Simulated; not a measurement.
**HfVS3: one candidate structure**

Where does HfVS3 go from the start given, cubic perovskite type (Pm-3m, No. 221)?

Program: an electronic-structure code. Level of theory: DFT PBE, scalar-relativistic, plane waves, PAW. These are calculated values, not measurements.

1 further run of the same task is left out (it didn't finish). Runs told in other sessions of the task aren't counted.

## 1. The structure to begin with

The structure is cubic, space group Pm-3m (No. 221). Conventional cell: a = 4.492 Å, b = 4.492 Å, c = 4.492 Å, α = 90.00°, β = 90.00°, γ = 90.00°. Hf (site symmetry m-3m) has 12 S at 3.18 Å in its first shell of neighbours. V (site symmetry m-3m) has 6 S at 2.25 Å in its first shell of neighbours. Around S (site symmetry 4/mmm) lie 2 V at 2.25 Å and 4 Hf at 3.18 Å.

As a file:

```xyz
5
Lattice="4.4916 0.0000 0.0000 0.0000 4.4916 0.0000 0.0000 0.0000 4.4916" Properties=species:S:1:pos:R:3 pbc="T T T"
Hf    0.0000    0.0000    0.0000
V     2.2458    2.2458    2.2458
S     0.0000    2.2458    2.2458
S     2.2458    0.0000    2.2458
S     2.2458    2.2458    0.0000
```

This is candidate A: cubic perovskite type (Pm-3m, No. 221).

## 2. Quick check of gap, pressure and forces (candidate A)

Contents of input.yaml:

```yaml
crystal:
  lattice:
    - [4.4916398154, 0.0, 0.0]
    - [0.0, 4.4916398154, 0.0]
    - [0.0, 0.0, 4.4916398154]
  atoms:
    - { symbol: Hf, position: [0.0, 0.0, 0.0] }
    - { symbol: V, position: [0.5, 0.5, 0.5], spin: 2.0 }
    - { symbol: S, position: [0.0, 0.5, 0.5] }
    - { symbol: S, position: [0.5, 0.0, 0.5] }
    - { symbol: S, position: [0.5, 0.5, 0.0] }
basis:
  ecutwfc: 420
kpoints:
  mp_grid: { grid: [4, 4, 4] }
hamiltonian:
  xc: pbe
scf:
  occupations: { method: gaussian, width: 0.1 }
  lower_state_search: "off"
output:
  forces: true
  stress: true
  eigenvalues: true
  populations: true
magnetization:
  spin_polarized: true
```

Command:

```console
dft run input.yaml --threads 1 --pin off --max-ram 2560MiB --backend cpu --events-out ev --progress --plain --runs-dir out
```

What it wrote, shortened:

```text
Warning: RAYON_NUM_THREADS=1 ignored (pool sized by the plan → 1); use --threads N
[...]
Pseudopotentials: kind: paw
Pseudopotential: Hf, paw, valence charge 26, recommended cutoff 420 eV (normal), Hf.paw
Pseudopotential: V, paw, valence charge 13, recommended cutoff 420 eV (normal), V.paw
Pseudopotential: S, paw, valence charge 6, recommended cutoff 420 eV (normal), S.paw
Functional definition: PBE
[...]
Crystal: 5 atoms, lattice volume = 90.618 Å³
Basis set: ecut = 420 eV, 1791 PW (Γ), exchange–correlation on 64×64×64 points (8 copies of the dense FFT grid, shifted against one another)
Bands: 36, of which v1, the nominal top of the filled ones, is band 29 counted from 1 (28 counted from 0)
Symmetry: 48 space group operations
[...]
  atom   1  Hf    -0.00000000     0.00000000     0.00000000
  atom   2  V      0.00000000    -0.00000000    -0.00000000
  atom   3  S      0.00000000    -0.00000000    -0.00000000
  atom   4  S      0.00000000    -0.00000000     0.00000000
  atom   5  S      0.00000000     0.00000000    -0.00000000
[...]
--- Stress (GPa, compression-positive) ---
        3.189772      -0.000000       0.000000
       -0.000000       3.189772       0.000000
       -0.000000      -0.000000       3.189772
  P = ⅓ Tr σ = 3.1898 GPa (31.898 kbar)
--- Band table (eV; the first three rows and the last of 20) ---
[...]
--- Löwdin populations: 5 sites ---
  site symbol       q [e]    m [muB]
     0     Hf     25.1966     1.0353
     1      V     12.4808     1.5431
     2      S      6.3450    -0.0555
     3      S      6.3450    -0.0555
     4      S      6.3450    -0.0555
  spilling = 0.005046 (of n_electrons = 57.000000)
```

It took 4.1 s on 1 thread of AMD EPYC 9R45 (Zen 5), shared host; peak memory 0.46 GiB.

Site by site:

```tsv
atom	moment in the atom's sphere (μB)	Löwdin electrons
Hf1	0.66	25.20
V2	1.21	12.48
S3	-0.02	6.34
S4	-0.02	6.34
S5	-0.02	6.34
```

The Löwdin counts miss 0.29 of the 57 electrons, which the atomic orbitals do not span, so they are no charges.

From the probe: pressure 3.2 GPa, largest force 0.00 eV/Å, gap on this mesh none (metal). The gap decides the next run's mesh: 8×8×8 points.

## 3. Full relaxation (candidate A)

Contents of input.yaml:

```yaml
crystal:
  lattice:
    - [4.4916398154, 0.0, 0.0]
    - [0.0, 4.4916398154, 0.0]
    - [0.0, 0.0, 4.4916398154]
  atoms:
    - { symbol: Hf, position: [0.0, 0.0, 0.0], spin: 0.73 }
    - { symbol: V, position: [0.5, 0.5, 0.5], spin: 1.33 }
    - { symbol: S, position: [0.0, 0.5, 0.5] }
    - { symbol: S, position: [0.5, 0.0, 0.5] }
    - { symbol: S, position: [0.5, 0.5, 0.0] }
basis:
  ecutwfc: 420
kpoints:
  mp_grid: { grid: [8, 8, 8] }
hamiltonian:
  xc: pbe
scf:
  occupations: { method: gaussian, width: 0.1 }
output:
  forces: true
  stress: true
  eigenvalues: true
  populations: true
magnetization:
  spin_polarized: true
relax:
  adjacent_minimum: "off"
  f_tol: 0.01
  max_steps: 80
  cell: { stress_tol: 0.05 }
```

Command:

```console
dft run input.yaml --threads 1 --pin off --max-ram 2560MiB --backend cpu --events-out ev --progress --plain --runs-dir out
```

What it wrote:

```text
Warning: RAYON_NUM_THREADS=1 ignored (pool sized by the plan → 1); use --threads N
Engine: dft, x86_64-unknown-linux-gnu
[... 5 set-up lines as earlier in the session ...]
  parameter kappa = 0.804
  parameter beta = 0.06672455060314922
  exchange = pbe_x(kappa = kappa, mu = beta*pi^2/3)
  correlation = pbe_c(beta = beta)
Crystal: 5 atoms, lattice volume = 90.618 Å³
Basis set: ecut = 420 eV, 1791 PW (Γ), exchange–correlation on 64×64×64 points (8 copies of the dense FFT grid, shifted against one another)
Bands: 36, of which v1, the nominal top of the filled ones, is band 29 counted from 1 (28 counted from 0)
[... 1 set-up line as earlier in the session ...]
Space group: Pm-3m (ITA 221), of the structure as read, at distance tolerance 4.5e-5 Å
Magnetic group: BNS 221.92 (UNI 1594), of the structure as read, at distance tolerance 4.5e-5 Å
k-points: 35 of 512
Non-local potential: Hf, projectors of the file, l = 0: 3, l = 1: 2, l = 2: 2, l = 3: 3
Non-local potential: V, projectors of the file, l = 0: 3, l = 1: 2, l = 2: 3, l = 3: 1
Non-local potential: S, projectors of the file, l = 0: 2, l = 1: 2, l = 2: 2
PAW form: soft (Blöchl's): semilocal exchange-correlation on the pseudo side does not see the compensation charge
PAW one-centre angular grid: Hf, 590 points (default); XC on 64 Gauss nodes
PAW one-centre angular grid: V, 590 points (default); XC on 64 Gauss nodes
PAW one-centre angular grid: S, 110 points (default); XC on 64 Gauss nodes
Initial density: superposition of atomic densities (chi_scale 0.1, normalization cell, long waves kept (reshape's long-wave potential 0.00 eV rms))
Starting moments: Σ|m| = 2.06 μB on 2 of 5 sites
Initial wavefunctions: pseudopotential atomic-orbital guess
Functional: x = pbe(κ = 0.804, μ = 0.2195149727645171), c = pbe(β = 0.06672455060314922)
SCF iter   1: F=—  HF=-21341.352967 eV  |F-HF|=—  |Δ(HF+E_count)|=         —  Δρ=2.96e-2 (↑2.96e-2 ↓2.26e-2)  dr2=2.57e0  dr2_m=8.68e-2  M=1.638 μB ∫|m|=1.848 μB  β_m=0.30  ethr=3.10e-3  ⟨swp⟩=5.5  Hψ=8709  notcnv=0
Mixer restart at iter 1: flushing history
preconditioner: auto → Kerker (q_TF=auto, 2.525 Å⁻¹)  [metal: Δε(μ)=0.028 eV  Ē_g=10.880 eV  σ=0.100 eV  W_gap=0.16  n_scr=26 (ndim 8)  ℏωp=25.0 eV  f_vac=0.000  D(μ)=5.57/eV (n_scr^D=56)]
spin=Collinear: Kerker preconditioning applied to the charge; magnetization (m = ρ↑ − ρ↓) channel mixes plain (no charge-response kernel on spin).
SCF iter   2: F=—  HF=-21340.648233 eV  |F-HF|=—  |Δ(HF+E_count)|=   7.05e-1  Δρ=1.56e-2 (↑1.52e-2 ↓1.56e-2)  dr2=7.28e-1  dr2_m=2.84e-2  M=1.715 μB ∫|m|=1.891 μB  β_m=0.42  ethr=3.10e-3  ⟨swp⟩=2.2  Hψ=3771  notcnv=0  defer=104
SCF iter   3: F=—  HF=-21340.830294 eV  |F-HF|=—  |Δ(HF+E_count)|=   1.82e-1  Δρ=9.50e-3 (↑9.11e-3 ↓9.50e-3)  dr2=4.72e-1  dr2_m=5.83e-3  M=1.739 μB ∫|m|=1.888 μB  β_m=0.71  ethr=1.28e-3  ⟨swp⟩=2.5  Hψ=3910  notcnv=0  defer=100
SCF iter   4: F=—  HF=-21341.218214 eV  |F-HF|=—  |Δ(HF+E_count)|=   3.88e-1  Δρ=7.05e-3 (↑7.05e-3 ↓5.13e-3)  dr2=3.87e-1  dr2_m=2.81e-3  M=1.701 μB ∫|m|=1.828 μB  β_m=0.69  ethr=8.28e-4  ⟨swp⟩=2.3  Hψ=5092  notcnv=0  defer=98
SCF iter   5: F=—  HF=-21341.182514 eV  |F-HF|=—  |Δ(HF+E_count)|=   3.57e-2  Δρ=3.56e-3 (↑3.56e-3 ↓2.39e-3)  dr2=9.51e-2  dr2_m=9.20e-4  M=1.676 μB ∫|m|=1.798 μB  β_m=0.74  ethr=6.79e-4  ⟨swp⟩=2.2  Hψ=4816  notcnv=0  defer=94
SCF iter   6: F=—  HF=-21341.155087 eV  |F-HF|=—  |Δ(HF+E_count)|=         —  Δρ=3.78e-3 (↑3.78e-3 ↓1.39e-3)  dr2=3.05e-2  dr2_m=1.39e-3  M=1.617 μB ∫|m|=1.725 μB  β_m=0.74  ethr=1.67e-4  ⟨swp⟩=2.1  Hψ=4060  notcnv=0  defer=97
Mixer restart at iter 6: flushing history
SCF iter   7: F=—  HF=-21341.171787 eV  |F-HF|=—  |Δ(HF+E_count)|=   1.67e-2  Δρ=1.29e-3 (↑1.29e-3 ↓9.21e-4)  dr2=5.11e-3  dr2_m=7.43e-5  M=1.631 μB ∫|m|=1.740 μB  β_m=0.71  ethr=5.35e-5  ⟨swp⟩=2.0  Hψ=5050  notcnv=0  defer=97
SCF iter   8: F=—  HF=-21341.170444 eV  |F-HF|=—  |Δ(HF+E_count)|=   1.34e-3  Δρ=5.48e-4 (↑5.48e-4 ↓3.55e-4)  dr2=1.74e-3  dr2_m=1.88e-5  M=1.624 μB ∫|m|=1.731 μB  β_m=0.79  ethr=8.97e-6  ⟨swp⟩=2.0  Hψ=4825  notcnv=0  defer=96
SCF iter   9: F=—  HF=-21341.170267 eV  |F-HF|=—  |Δ(HF+E_count)|=   1.78e-4  Δρ=6.52e-4 (↑6.52e-4 ↓1.46e-4)  dr2=5.59e-4  dr2_m=7.57e-5  M=1.628 μB ∫|m|=1.732 μB  β_m=0.74  ethr=3.05e-6  ⟨swp⟩=2.0  Hψ=3945  notcnv=0  defer=95
SCF iter  10: F=—  HF=-21341.170270 eV  |F-HF|=—  |Δ(HF+E_count)|=   2.80e-6  Δρ=5.58e-4 (↑5.58e-4 ↓1.07e-4)  dr2=4.52e-4  dr2_m=5.26e-5  M=1.627 μB ∫|m|=1.730 μB  β_m=0.87  ethr=9.80e-7  ⟨swp⟩=2.0  Hψ=3067  notcnv=0  defer=95
SCF iter  11: F=—  HF=-21341.170314 eV  |F-HF|=—  |Δ(HF+E_count)|=   4.42e-5  Δρ=1.68e-4 (↑1.68e-4 ↓5.41e-5)  dr2=4.00e-5  dr2_m=5.24e-6  M=1.624 μB ∫|m|=1.726 μB  β_m=0.81  ethr=7.92e-7  ⟨swp⟩=2.0  Hψ=3001  notcnv=0  defer=95
SCF iter  12: F=—  HF=-21341.170542 eV  |F-HF|=—  |Δ(HF+E_count)|=   2.28e-4  Δρ=2.59e-5 (↑2.59e-5 ↓2.56e-5)  dr2=1.29e-6  dr2_m=3.64e-7  M=1.621 μB ∫|m|=1.722 μB  β_m=0.91  ethr=7.02e-8  ⟨swp⟩=2.0  Hψ=4249  notcnv=0  defer=95
SCF iter  13: F=—  HF=-21341.170543 eV  |F-HF|=—  |Δ(HF+E_count)|=   1.24e-6  Δρ=1.96e-5 (↑1.96e-5 ↓9.93e-6)  dr2=5.12e-7  dr2_m=1.52e-7  M=1.619 μB ∫|m|=1.719 μB  β_m=0.95  ethr=2.26e-9  ⟨swp⟩=2.0  Hψ=4091  notcnv=0  defer=95
SCF iter  14: F=—  HF=-21341.170544 eV  |F-HF|=—  |Δ(HF+E_count)|=   3.03e-7  Δρ=8.79e-6 (↑8.79e-6 ↓3.54e-6)  dr2=1.42e-7  dr2_m=2.11e-8  M=1.617 μB ∫|m|=1.717 μB  β_m=0.98  ethr=8.99e-10  ⟨swp⟩=2.0  Hψ=4382  notcnv=0  defer=95
SCF iter  15: F=—  HF=-21341.170544 eV  |F-HF|=—  |Δ(HF+E_count)|=   2.95e-8  Δρ=2.47e-6 (↑2.47e-6 ↓1.28e-6)  dr2=1.10e-8  dr2_m=1.77e-9  M=1.617 μB ∫|m|=1.717 μB  β_m=0.99  ethr=2.49e-10  ⟨swp⟩=2.0  Hψ=3451  notcnv=0  defer=95
SCF iter  16: F=-21341.170544 eV  HF=-21341.170544 eV  |F-HF|=3.68e-8  |Δ(HF+E_count)|=   5.46e-9  Δρ=3.81e-6 (↑3.81e-6 ↓1.05e-6)  dr2=4.00e-8  dr2_m=1.69e-9  M=1.617 μB ∫|m|=1.716 μB  ethr=1.92e-11  ⟨swp⟩=5.4  Hψ=8547  notcnv=0
SCF 1 converged in 16 iterations: F = -21341.170544 eV  dr2 = 4.00e-8
relax step   1: F+E_penalty+E_count = -21341.17054357 eV  Δ(F+E_penalty+E_count) = +0.000e0 eV  max|allowed force component| = 1.806e-29 eV/Å  Δτ_max = 0.0000 Å  P = +1.952 GPa  Ω = 90.618 Å³  (16 SCF iters, dr2 threshold 1.00e-7 eV, accepted)
[... 22 lines left out ...]
relax step   2: F+E_penalty+E_count = -21341.18145069 eV  Δ(F+E_penalty+E_count) = -1.091e-2 eV  max|allowed force component| = 3.997e-30 eV/Å  Δτ_max = 0.0000 Å  P = +0.614 GPa  Ω = 92.061 Å³  energy of the carried Pulay correction = -2.349e-4 eV  (14 SCF iters, dr2 threshold 5.00e-7 eV, accepted)
[... 19 lines left out ...]
relax step   3: F+E_penalty+E_count = -21341.18297983 eV  Δ(F+E_penalty+E_count) = -1.529e-3 eV  max|allowed force component| = 9.046e-29 eV/Å  Δτ_max = 0.0000 Å  P = +0.149 GPa  Ω = 92.739 Å³  energy of the carried Pulay correction = -3.440e-4 eV  (13 SCF iters, dr2 threshold 5.00e-7 eV, accepted)
[... 15 lines left out ...]
relax step   4: F+E_penalty+E_count = -21341.18302538 eV  Δ(F+E_penalty+E_count) = -4.555e-5 eV  max|allowed force component| = 1.654e-29 eV/Å  Δτ_max = 0.0000 Å  P = -0.041 GPa  Ω = 92.981 Å³  energy of the carried Pulay correction = -3.827e-4 eV  (10 SCF iters, dr2 threshold 5.54e-8 eV, accepted)
[... 25 lines left out ...]
relax step   5: F+E_penalty+E_count = -21341.18340857 eV  Δ(F+E_penalty+E_count) = -3.832e-4 eV  max|allowed force component| = 5.022e-30 eV/Å  Δτ_max = 0.0000 Å  P = -0.039 GPa  Ω = 92.981 Å³  stress off target by 3.93e-2 GPa  SCF on the basis re-selected at this cell (its energy is not comparable with the rows above)  (17 SCF iters)
basis re-selected at this cell: Δ(F+E_penalty+E_count) = -3.832e-4 eV, ΔP = +0.001 GPa vs the last step (what re-selecting the basis moved, of the pressure what is left beyond the Pulay correction that the steps carried, after the strain that the cell walked since its last selection, with what the two solves' SCF thresholds leave and, on support functions, any second-order correction that the steps lacked; it is no measure of the basis error at this ecutwfc). This SCF's stress stands 3.93e-2 GPa from its target on what of the cell is left free (relax.cell.stress_tol is 5.00e-2 GPa) and its largest allowed force component is 5.02e-30 eV/Å (relax.f_tol is 1.00e-2 eV/Å): within both
SCF converged after 17 iterations
Magnetization: 2.0562 μB (29.5281 up, 27.4719 down)
Absolute magnetization: 2.2248 μB (∫|ρ↑−ρ↓|, with the PAW one-centre terms)
Spin contamination: 0.0444 ħ² per cell (⟨S²⟩ above its minimum at these occupations)
Per-site moments (μB) at R_I (Å): [(0.49910917295484813, 1.3214206985698147), (1.11037030782816, 0.9343855367589806), (-0.023506520201051373, 0.9343855367589806), (-0.02350652020105194, 0.9343855367589806), (-0.023506520201051654, 0.9343855367589806)]
Free energy (F): -21341.183409 eV
Harris-Foulkes:  -21341.183409 eV  (|F-HF|=2.91e-11)
Internal energy: -21341.152392 eV  (E = F + TS)
E sigma→0 (E₀):  -21341.167900 eV
Entropy (-TS):   -0.031017 eV (-6.203 meV/atom)
Fermi energy:    12.320589 eV
--- Per-component energies (eV) ---
  E_band       = -344.605048
  E_kinetic    = 1076.140270
  E_local      = -7973.083895  (includes V_loc(G=0)·N_el)
  E_nonlocal   = -1205.099910
  E_hartree    = 3615.143443
  E_xc         = -719.457148
  E_vxc        = -691.028203  (∫ρ·V_xc dr)
  E_paw        = -9838.201348  (= ΣΔE_a)
  E_vpaw       = 1218.179576  (= ΣTr[D̂ρ^β])
  E_aug_tail   = 0.000275  (compensation charges beyond the density's cutoff)
  E_ewald      = -6296.594079
  E_smearing   = -0.031017  (= −TS)
  E_closure    = -0.000000  (closes the sum)
  Σ components = -21341.183409   (vs F -21341.183409, Δ=0.00e0)
--- Forces (eV/Å), atoms counted from 1 ---
  atom   1  Hf    -0.00000000     0.00000000     0.00000000
  atom   2  V     -0.00000000    -0.00000000     0.00000000
  atom   3  S     -0.00000000    -0.00000000    -0.00000000
  atom   4  S     -0.00000000     0.00000000     0.00000000
  atom   5  S      0.00000000    -0.00000000     0.00000000
  max |Σ_I F_I| component: 1.08e-29 eV/Å
--- Stress (GPa, compression-positive) ---
       -0.039272      -0.000000      -0.000000
       -0.000000      -0.039272       0.000000
       -0.000000       0.000000      -0.039272
  P = ⅓ Tr σ = -0.0393 GPa (-0.393 kbar)
--- Band table (eV; the first three rows and the last of 70) ---
  k-point 0 ↑: bands = ["-52.8752", "-52.3123", "-26.7885", "-26.7885", "-26.7885", "-20.8595", "-20.8595", "-20.8595", "-2.8174", "-2.2278", "-2.2278", "-2.2278", "-2.2258", "-2.2258", "-2.2258", "-2.2252", "-0.5147", "-0.5147", "6.7359", "6.7359", "6.7359", "9.9748", "9.9748", "9.9748", "10.4682", "10.4682", "10.4682", "11.1354", "11.1354", "11.1354", "11.2520", "11.3222", "11.3222", "12.6815", "12.6815", "12.6815"]
[... 3 lines left out ...]
--- Relaxed structure (4 steps of the walk, 4 accepted, 1 SCFs on fresh bases) ---
  F+E_penalty+E_count = -21341.18340857 eV   max|allowed force component| = 5.022e-30 eV/Å   (the final SCF, on the basis selected at the relaxed cell)
  cell:  # Å, volume = 92.9815 Å³
    - [4.5303541176193, -5.456801509097168e-34, 2.246918268451775e-34]
    - [2.2469182684517757e-34, 4.5303541176193, 3.2098832406453934e-35]
    - [9.62964972193618e-35, 0.0, 4.5303541176193]
  atoms:
    - { symbol: Hf, position: [6.939776298476022e-36, -6.057648659553865e-37, -6.001817796383197e-37] }
    - { symbol: V, position: [0.5, 0.5, 0.5] }
    - { symbol: S, position: [-1.2115297319094723e-36, 0.5, 0.5] }
    - { symbol: S, position: [0.5, 1.3399407173436318e-37, 0.5] }
    - { symbol: S, position: [0.5, 0.5, 6.978857902877699e-38] }
--- Löwdin populations: 5 sites ---
  site symbol       q [e]    m [muB]
     0     Hf     25.1945     0.7754
     1      V     12.4596     1.4003
     2      S      6.3536    -0.0534
     3      S      6.3536    -0.0534
     4      S      6.3536    -0.0534
  spilling = 0.005000 (of n_electrons = 57.000000)
```

Run time: 28 s. Hardware: 1 thread of AMD EPYC 9R45 (Zen 5), shared host; peak memory 0.58 GiB.

The steps of the relaxation:

| step | energy from step 1 (eV/cell) | largest force component (eV/Å) | pressure (GPa) | volume (Å³) |
| --- | --- | --- | --- | --- |
| 1 | 0.0000 | 0.0000 | 1.95 | 90.62 |
| 2 | -0.0109 | 0.0000 | 0.61 | 92.06 |
| 3 | -0.0124 | 0.0000 | 0.15 | 92.74 |
| 4 | -0.0125 | 0.0000 | -0.04 | 92.98 |
| 5 | -0.0129 | 0.0000 | -0.04 | 92.98 |

Step 1 is the start. Step 5 repeats the geometry before it on a plane-wave basis chosen anew for that cell, so its energy need not be comparable with the rows above.

|  | before | after | change |
| --- | --- | --- | --- |
| a (Å) | 4.492 | 4.530 | +0.9 % |
| b (Å) | 4.492 | 4.530 | +0.9 % |
| c (Å) | 4.492 | 4.530 | +0.9 % |
| volume (Å³/atom) | 18.12 | 18.60 | +2.6 % |
| shortest distance (Å) | 2.246 | 2.265 | +0.9 % |
| space group (0.01 Å) | Pm-3m | Pm-3m | same |

Forces and stress were held to the start's 48 operations: a distortion of lower symmetry was not tested.

Per atom:

```tsv
atom	moment in the atom's sphere (μB)	Löwdin electrons
Hf1	0.50	25.19
V2	1.11	12.46
S3	-0.02	6.35
S4	-0.02	6.35
S5	-0.02	6.35
```

The Löwdin counts miss 0.29 of the 57 electrons, which the atomic orbitals do not span, so they are no charges.

## 4. Reference for the rattle test (candidate A)

Contents of input.yaml:

```yaml
crystal:
  lattice:
    - [4.5303541176, 0.0, 0.0]
    - [0.0, 4.5303541176, 0.0]
    - [0.0, 0.0, 4.5303541176]
  atoms:
    - { symbol: Hf, position: [0.0, 1.0, 0.0], spin: 0.55 }
    - { symbol: V, position: [0.5, 0.5, 0.5], spin: 1.22 }
    - { symbol: S, position: [0.0, 0.5, 0.5] }
    - { symbol: S, position: [0.5, 0.0, 0.5] }
    - { symbol: S, position: [0.5, 0.5, 0.0] }
basis:
  ecutwfc: 420
kpoints:
  mp_grid: { grid: [6, 6, 6] }
hamiltonian:
  xc: pbe
scf:
  occupations: { method: gaussian, width: 0.1 }
output:
  forces: true
  stress: true
  eigenvalues: true
  populations: true
magnetization:
  spin_polarized: true
```

Command:

```console
dft run input.yaml --threads 1 --pin off --max-ram 2560MiB --backend cpu --events-out ev --progress --plain --runs-dir out
```

What it wrote, shortened:

```text
Warning: RAYON_NUM_THREADS=1 ignored (pool sized by the plan → 1); use --threads N
[...]
[... 5 set-up lines as earlier in the session ...]
[...]
Crystal: 5 atoms, lattice volume = 92.981 Å³
[...]
        0.281981       0.000000       0.000000
        0.000000       0.281981      -0.000000
        0.000000      -0.000000       0.281981
  P = ⅓ Tr σ = 0.2820 GPa (2.820 kbar)
--- Band table (eV; the first three rows and the last of 40) ---
[...]
--- Löwdin populations: 5 sites ---
  site symbol       q [e]    m [muB]
     0     Hf     25.1997     0.6910
     1      V     12.4469     1.5358
     2      S      6.3569    -0.0438
     3      S      6.3569    -0.0438
     4      S      6.3569    -0.0438
  spilling = 0.004960 (of n_electrons = 57.000000)
```

Run time: 4.5 s. Hardware: 1 thread of AMD EPYC 9R45 (Zen 5), shared host; peak memory 0.51 GiB.

Per atom:

```tsv
atom	moment in the atom's sphere (μB)	Löwdin electrons
Hf1	0.44	25.20
V2	1.21	12.45
S3	-0.02	6.36
S4	-0.02	6.36
S5	-0.02	6.36
```

The Löwdin counts miss 0.28 of the 57 electrons, which the atomic orbitals do not span, so they are no charges.

(Continued in part 2 of 3.)
